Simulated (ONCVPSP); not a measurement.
# Beryllium: generating and testing an ONCV potential

Do these settings give a usable potential? It is generated, then checked for transferability, scattering, ghosts and hardness.

The numbers are computed with ONCVPSP 4.0.1.1 (patched build) (PBEsol, scalar-relativistic, spin-unpolarised reference atom).

## (1) The atom and the settings

The settings as typed:

| Item | Value |
| --- | --- |
| element | beryllium (Be, Z = 4) |
| type | optimised norm-conserving Vanderbilt (ONCV) |
| frozen core | none |
| valence charge | 4 |
| reference configuration | 1s2 2s2 |
| partial waves | 1s+2s: rc 0.65 bohr, ncon 4, nbas 8, qcut 16.2 1/bohr, 2 projectors; p scattering state at 0.37 Ha: rc 0.55 bohr, ncon 4, nbas 7, qcut 13.7 1/bohr, 1 projector; d scattering state at 0.04 Ha: rc 0.65 bohr, ncon 4, nbas 8, qcut 12.6 1/bohr, 3 projectors, debl 0.5 Ha |
| local potential | polynomial inside 0.40 bohr (lpopt 5, dvloc0 2 Ha) |
| core correction | not asked for |

The outer shells as boxes (Hund's rule for the drawing; the calculation is spin-unpolarised):

```
1s [↑↓]
2s [↑↓]
```

## (2) Generation

Be.dat

```
# ATOM AND REFERENCE CONFIGURATION
# atsym  z   nc   nv     iexc    psfile
  Be 4.00    0    2  -116133      upf
#
#   n    l    f
    1    0    2.00
    2    0    2.00
#
# PSEUDOPOTENTIAL AND OPTIMIZATION
# lmax
    2
#
#   l,   rc,      ep,       ncon, nbas, qcut
    0    0.65    0.00    4    8   16.20
    1    0.55    0.37    4    7   13.70
    2    0.65    0.04    4    8   12.60
#
# LOCAL POTENTIAL
# lloc, lpopt,  rc(5),   dvloc0
    4    5    0.40    2.00
#
# VANDERBILT-KLEINMAN-BYLANDER PROJECTORs
# l, nproj, debl
    0    2    1.80
    1    1    3.20
    2    3    0.50
#
# MODEL CORE CHARGE
# icmod, fcfact, rcfact
    0    0.00    0.00
#
# LOG DERIVATIVE ANALYSIS
# epsh1, epsh2, depsh
   -5.00    5.00    0.04
#
# OUTPUT GRID
# rlmax, drl
    6.00    0.01
#
# TEST CONFIGURATIONS
# ncnf
    4
# nvcnf
#   n    l    f
    2
    1    0    2.00
    2    0    1.00
#
    2
    1    0    2.00
    2    0    0.00
#
    2
    1    0    2.00
    2    0    1.50
#
    2
    1    0    1.00
    2    0    2.00
#
```

Started as:

```sh
oncvpsp.x < Be.dat > Be.out
```

What the program wrote to Be.out (without the consistency checks and plot data):

```text
ONCVPSP  (Optimized Norm-Conservinng Vanderbilt PSeudopotential)
scalar-relativistic version 4.0.1.1, modified

#   n    l    f        energy (Ha)
    1    0    2.00    -3.8753749E+00
    2    0    2.00    -2.0371151E-01

Reference configufation results
  iterations    22
  all-electron total energy (Ha)   -1.45351781D+01

Begin loop to  construct optimized pseudo wave functions
and semi-local pseudopoentials for all angular momenta

Calculating optimized projector #   1

 for l=   0

    Fraction of norm inside rc  0.836577
    Optimizing pswf for qcut=  16.19 a_B^-1,  ecut= 131.10 Ha
    Residual kinetic energy error=  6.74D-05 Ha

    Energy error per electron        Cutoff
         Ha          eV             Ha
         0.01000     0.27211       85.64
         0.00100     0.02721      107.19
         0.00010     0.00272      126.86
         0.00001     0.00027      377.44

Calculating optimized projector #   2

 for l=   0

    Fraction of norm inside rc  0.018997
    Optimizing pswf for qcut=  16.19 a_B^-1,  ecut= 131.10 Ha
    Residual kinetic energy error=  5.71D-06 Ha

    Energy error per electron        Cutoff
         Ha          eV             Ha
         0.01000     0.27211       49.74
         0.00100     0.02721       81.75
         0.00010     0.00272      106.10
         0.00001     0.00027      126.32

   Wellstate for l =  1  n =  2
     eigenvalue =   0.3700
     asymptotic potential =   0.8700
     half-point radius =  1.8873

Calculating optimized projector #   1

 for l=   1

    Fraction of norm inside rc  0.024034
    Optimizing pswf for qcut=  13.68 a_B^-1,  ecut=  93.51 Ha
    Residual kinetic energy error=  3.50D-05 Ha

    Energy error per electron        Cutoff
         Ha          eV             Ha
         0.01000     0.27211       18.27
         0.00100     0.02721       45.89
         0.00010     0.00272       78.08
         0.00001     0.00027      201.54

   Wellstate for l =  2  n =  3
     eigenvalue =   0.0400
     asymptotic potential =   0.5400
     half-point radius = 43.2925

   Wellstate for l =  2  n =  4
     eigenvalue =   0.5400
     asymptotic potential =   1.0400
     half-point radius =  8.2815

   Wellstate for l =  2  n =  5
     eigenvalue =   1.0400
     asymptotic potential =   1.5400
     half-point radius =  7.5336

Calculating optimized projector #   1

 for l=   2

    Fraction of norm inside rc  0.000001
    Optimizing pswf for qcut=  12.59 a_B^-1,  ecut=  79.31 Ha
    Residual kinetic energy error=  4.09D-10 Ha

    Energy error per electron        Cutoff
         Ha          eV             Ha
         0.01000     0.27211        0.06
         0.00100     0.02721        0.36
         0.00010     0.00272        1.07
         0.00001     0.00027        2.58

Calculating optimized projector #   2

 for l=   2

    Fraction of norm inside rc  0.000129
    Optimizing pswf for qcut=  12.59 a_B^-1,  ecut=  79.31 Ha
    Residual kinetic energy error=  8.71D-08 Ha

    Energy error per electron        Cutoff
         Ha          eV             Ha
         0.01000     0.27211        1.83
         0.00100     0.02721        3.97
         0.00010     0.00272        9.54
         0.00001     0.00027       22.45

Calculating optimized projector #   3

 for l=   2

    Fraction of norm inside rc  0.000343
    Optimizing pswf for qcut=  12.59 a_B^-1,  ecut=  79.31 Ha
    Residual kinetic energy error=  2.30D-07 Ha

    Energy error per electron        Cutoff
         Ha          eV             Ha
         0.01000     0.27211        2.90
         0.00100     0.02721        6.10
         0.00010     0.00272       14.81
         0.00001     0.00027       29.45

Construct Vanderbilt / Kleinmman-Bylander projectors

B matrix Hermiticity error, ll=   0
   1   2    1.6030E-04

  Orthonormal projector coefficients -1.1158E+01 -3.0443E+00

B matrix Hermiticity error, ll=   2
   1   2    7.2501E-10
   1   3   -2.5295E-09
   2   3    2.0573E-08

  Orthonormal projector coefficients -6.4916E+02 -3.0621E+02 -1.2361E+00

Pseudoatom total energy  -14.408695

Diagnostic tests using Vanderbilt-Kleinman-Bylander pseudopotentials
  1 or more projectors used as specified by nproj input data

   l    rcore       rmatch      e in        delta e   norm test  slope test

   0   0.6518857   0.6716784  -3.8753749  -0.0000238   1.0001085   1.0001189
   0   0.6518857   0.6716784  -0.2037115   0.0000051   1.0000554   1.0000592

   1   0.5513508   0.5680910   0.3700000   0.0000923   1.0000023   1.0000023

run_diag: lschvkbbe ERROR   1   3   2  60  4.00000050E-02 -1.39999955E-02
   2   0.6518857   0.6716784   0.0400000  -0.0540000 124.2839048 123.8279653
   2   0.6518857   0.6716784   0.5400000   0.0013319   1.0013333   1.0013333
   2   0.6518857   0.6716784   1.0400000   0.0006140   1.0005318   1.0005318

 Testing for bound ghosts
   n   l    E NL Schr. Eq   E Basis Diag.   E Cutoff

   1   0       -3.875399       -3.871912    617.01
   2   0       -0.203706        1.317604    617.01

   2   1       -0.072326        1.657532    498.33

 Testing for highly-localized positive-energy ghosts
       l    <radius>/rc     E Basis Diag.   E Cutoff

       2        0.325505        0.587792   1032.48  WARNING - GHOST(+)

       2        0.854213      211.772201   1032.48  WARNING - GHOST(+)

       2        0.355555      370.406121   1032.48  WARNING - GHOST(+)

Test configuration 0

   n   l     f        eae           eps        diff
   1   0  2.0000   -3.87537489   -3.87539868   -2.38D-05
   2   0  2.0000   -0.20371151   -0.20370642    5.08D-06

    Total energies and differences
      AE_ref= -1.45351781D+01  AE_tst= -1.45351781D+01  dif=  0.00D+00
      PS_ref= -1.44086948D+01  PS_tst= -1.44086948D+01  dif=  0.00D+00
      PSP excitation error=  0.00D+00

Test configuration 1

   n   l     f        eae           eps        diff
   1   0  2.0000   -4.29861932   -4.29782656    7.93D-04
   2   0  1.0000   -0.49894035   -0.49890331    3.70D-05

    Total energies and differences
      AE_ref= -1.45351781D+01  AE_tst= -1.41876154D+01  dif=  3.48D-01
      PS_ref= -1.44086948D+01  PS_tst= -1.40611464D+01  dif=  3.48D-01
      PSP excitation error=  1.42D-05

Test configuration 2

   n   l     f        eae           eps        diff
   1   0  2.0000   -4.82856080   -4.82613031    2.43D-03

    Total energies and differences
      AE_ref= -1.45351781D+01  AE_tst= -1.35362135D+01  dif=  9.99D-01
      PS_ref= -1.44086948D+01  PS_tst= -1.34098260D+01  dif=  9.99D-01
      PSP excitation error=  9.58D-05

Test configuration 3

   n   l     f        eae           eps        diff
   1   0  2.0000   -4.07196523   -4.07167470    2.91D-04
   2   0  1.5000   -0.34566437   -0.34564992    1.45D-05

    Total energies and differences
      AE_ref= -1.45351781D+01  AE_tst= -1.43984237D+01  dif=  1.37D-01
      PS_ref= -1.44086948D+01  PS_tst= -1.42719437D+01  dif=  1.37D-01
      PSP excitation error=  3.34D-06

Test configuration 4

   n   l     f        eae           eps        diff
   1   0  1.0000   -5.52131053   -5.47306994    4.82D-02
   2   0  2.0000   -0.65792374   -0.65613717    1.79D-03

    Total energies and differences
      AE_ref= -1.45351781D+01  AE_tst= -9.85449049D+00  dif=  4.68D+00
      PS_ref= -1.44086948D+01  PS_tst= -9.74949294D+00  dif=  4.66D+00
      PSP excitation error=  2.15D-02
```

Wall time 7.9 s (1 thread of Neoverse-N1, shared host).

All-electron and pseudo partial waves u(r) = r·R(r), from the program's wave files:

```csv
r (bohr),1s AE,1s PS
0.032,0.4109,0.2753
0.065,0.7322,0.5467
0.098,0.9696,0.7940
0.130,1.1353,1.0016
0.162,1.2501,1.1711
0.195,1.3261,1.3028
0.228,1.3680,1.3906
0.260,1.3830,1.4364
0.292,1.3783,1.4483
0.325,1.3576,1.4318
0.358,1.3247,1.3931
0.390,1.2841,1.3407
0.422,1.2373,1.2796
0.455,1.1846,1.2123
0.488,1.1290,1.1446
0.520,1.0735,1.0809
0.552,1.0174,1.0201
0.585,0.9599,0.9604
0.618,0.9032,0.9032
0.650,0.8496,0.8495
0.682,0.7976,0.7975
0.715,0.7459,0.7459
0.748,0.6965,0.6964
0.780,0.6507,0.6507
0.812,0.6072,0.6071
0.845,0.5646,0.5646
```

## (3) The configuration tests of the same run

The tests as a table, with energies relative to 1s2 2s2.

| valence configuration | charge | ΔE all-electron (eV) | error AE − PS (meV) |
| --- | --- | --- | --- |
| 1s2 2s1 | +1 | 9.458 | +0.4 |
| 1s2 2s0 | +2 | 27.183 | +2.6 |
| 1s2 2s1.5 | +0.5 | 3.721 | +0.1 |
| 1s1 2s2 | +1 | 127.368 | +585 |

## (4) Scattering by logarithmic derivatives

Taken from the files of the generation run. The phase is arctan(r·R′/R) of the radial function R, unwrapped, with energies in Ha. A pole is an energy at which the radial function vanishes at the test radius. The pseudo phase is shifted by a multiple of π to meet the all-electron one at the reference energy. Levels narrower than the energy grid can be missing from the poles. The last column is the largest difference on the grid between −0.5 and +0.5 Ha.

| channel | radius (bohr) | reference (Ha) | poles AE | poles PS | window around the reference with phases within 0.05 rad (Ha) | largest difference near zero (rad) |
| --- | --- | --- | --- | --- | --- | --- |
| s | 0.66 | -0.20 | -1.33 | -1.33 | the whole range | 0.000 |
| p | 0.56 | 0.37 | none | none | the whole range | 0.000 |
| d | 0.66 | 0.04 | none | -0.13 | above -0.1 | 3.141 |

Phases (rad) along the scan:

```csv
E (Ha),d AE,d PS,s AE,s PS
-4.96,1.137,4.279,2.339,2.339
-4.48,1.127,4.268,2.159,2.159
-4.00,1.115,4.257,2.014,2.014
-3.52,1.103,4.245,1.898,1.898
-3.04,1.091,4.232,1.803,1.803
-2.56,1.077,4.218,1.725,1.725
-2.08,1.062,4.204,1.658,1.658
-1.60,1.047,4.188,1.601,1.601
-1.12,1.030,4.171,1.549,1.549
-0.64,1.012,4.153,1.503,1.503
-0.16,0.992,4.119,1.460,1.460
0.32,0.971,0.971,1.419,1.419
0.80,0.948,0.948,1.380,1.380
1.28,0.923,0.923,1.341,1.341
1.76,0.895,0.895,1.301,1.301
2.24,0.865,0.865,1.261,1.261
2.72,0.833,0.833,1.219,1.219
3.20,0.797,0.797,1.174,1.174
3.68,0.757,0.757,1.126,1.126
4.16,0.713,0.713,1.073,1.073
4.64,0.665,0.665,1.014,1.015
```

## (5) Plane-wave cutoff and ghosts

Read off the output, the cutoffs (Ha) at which the residual kinetic energy of the hardest occupied pseudo-wave falls to 1 and 0.1 mHa per electron: 107 Ha and 127 Ha.

The program's own ghost test: no bound ghost flagged; GHOST(+) flagged for d at 16.0 eV, d at 5762.6 eV, d at 10079.3 eV.

Cutoff (Ha) at which the first wave of each channel reaches a given error (Ha per electron):

```csv
error,s,p,d
1.0e-02,85.6,18.3,0.1
3.2e-03,97.3,29.2,0.2
1.0e-03,107.2,45.9,0.4
3.2e-04,117.1,62.9,0.6
1.0e-04,126.9,78.1,1.1
3.2e-05,185.5,95.2,1.7
1.0e-05,377.4,201.5,2.6
```

## (6) Outcome

| quantity | value |
| --- | --- |
| cutoffs for 1 and 0.1 mHa per electron, occupied waves | 107 Ha and 127 Ha |
| bound ghosts | none below the valence levels; a pole at negative energy in d is suspect |
| GHOST(+) flags | d at 16 eV, d at 5763 eV, d at 10079 eV |
| largest test error (AE − PS) | +585 meV, for 1s1 2s2 |
| largest phase difference near zero energy, channels read | 3.141 rad |

What this shows: By total energies transferability is poor: the largest error is 585 meV on 127.4 eV, for 1s1 2s2. That test lies far up in energy; among those under 40 eV, nearer to bonding, the largest error is 2.6 meV. It counts as very hard, with 107 Ha needed at the looser tolerance. At the looser tolerance the 1s wave is the slowest; 2s needs 82 Ha. The ghost test, which looks below the valence levels, finds nothing, but the pseudo curve has an extra pole at negative energy (d at -0.13 Ha): a spurious bound state among the atom's levels is likely, and the file can't be cleared. Of the channels read, d scatters worst near zero energy, by up to 3.14 rad. A step near π is an extra or missing state, not a misfit of shape. The pseudo curves have a pole with no partner nearby in the atom's: d at -0.13 Ha. The program also flags highly localised states, GHOST(+) (d).
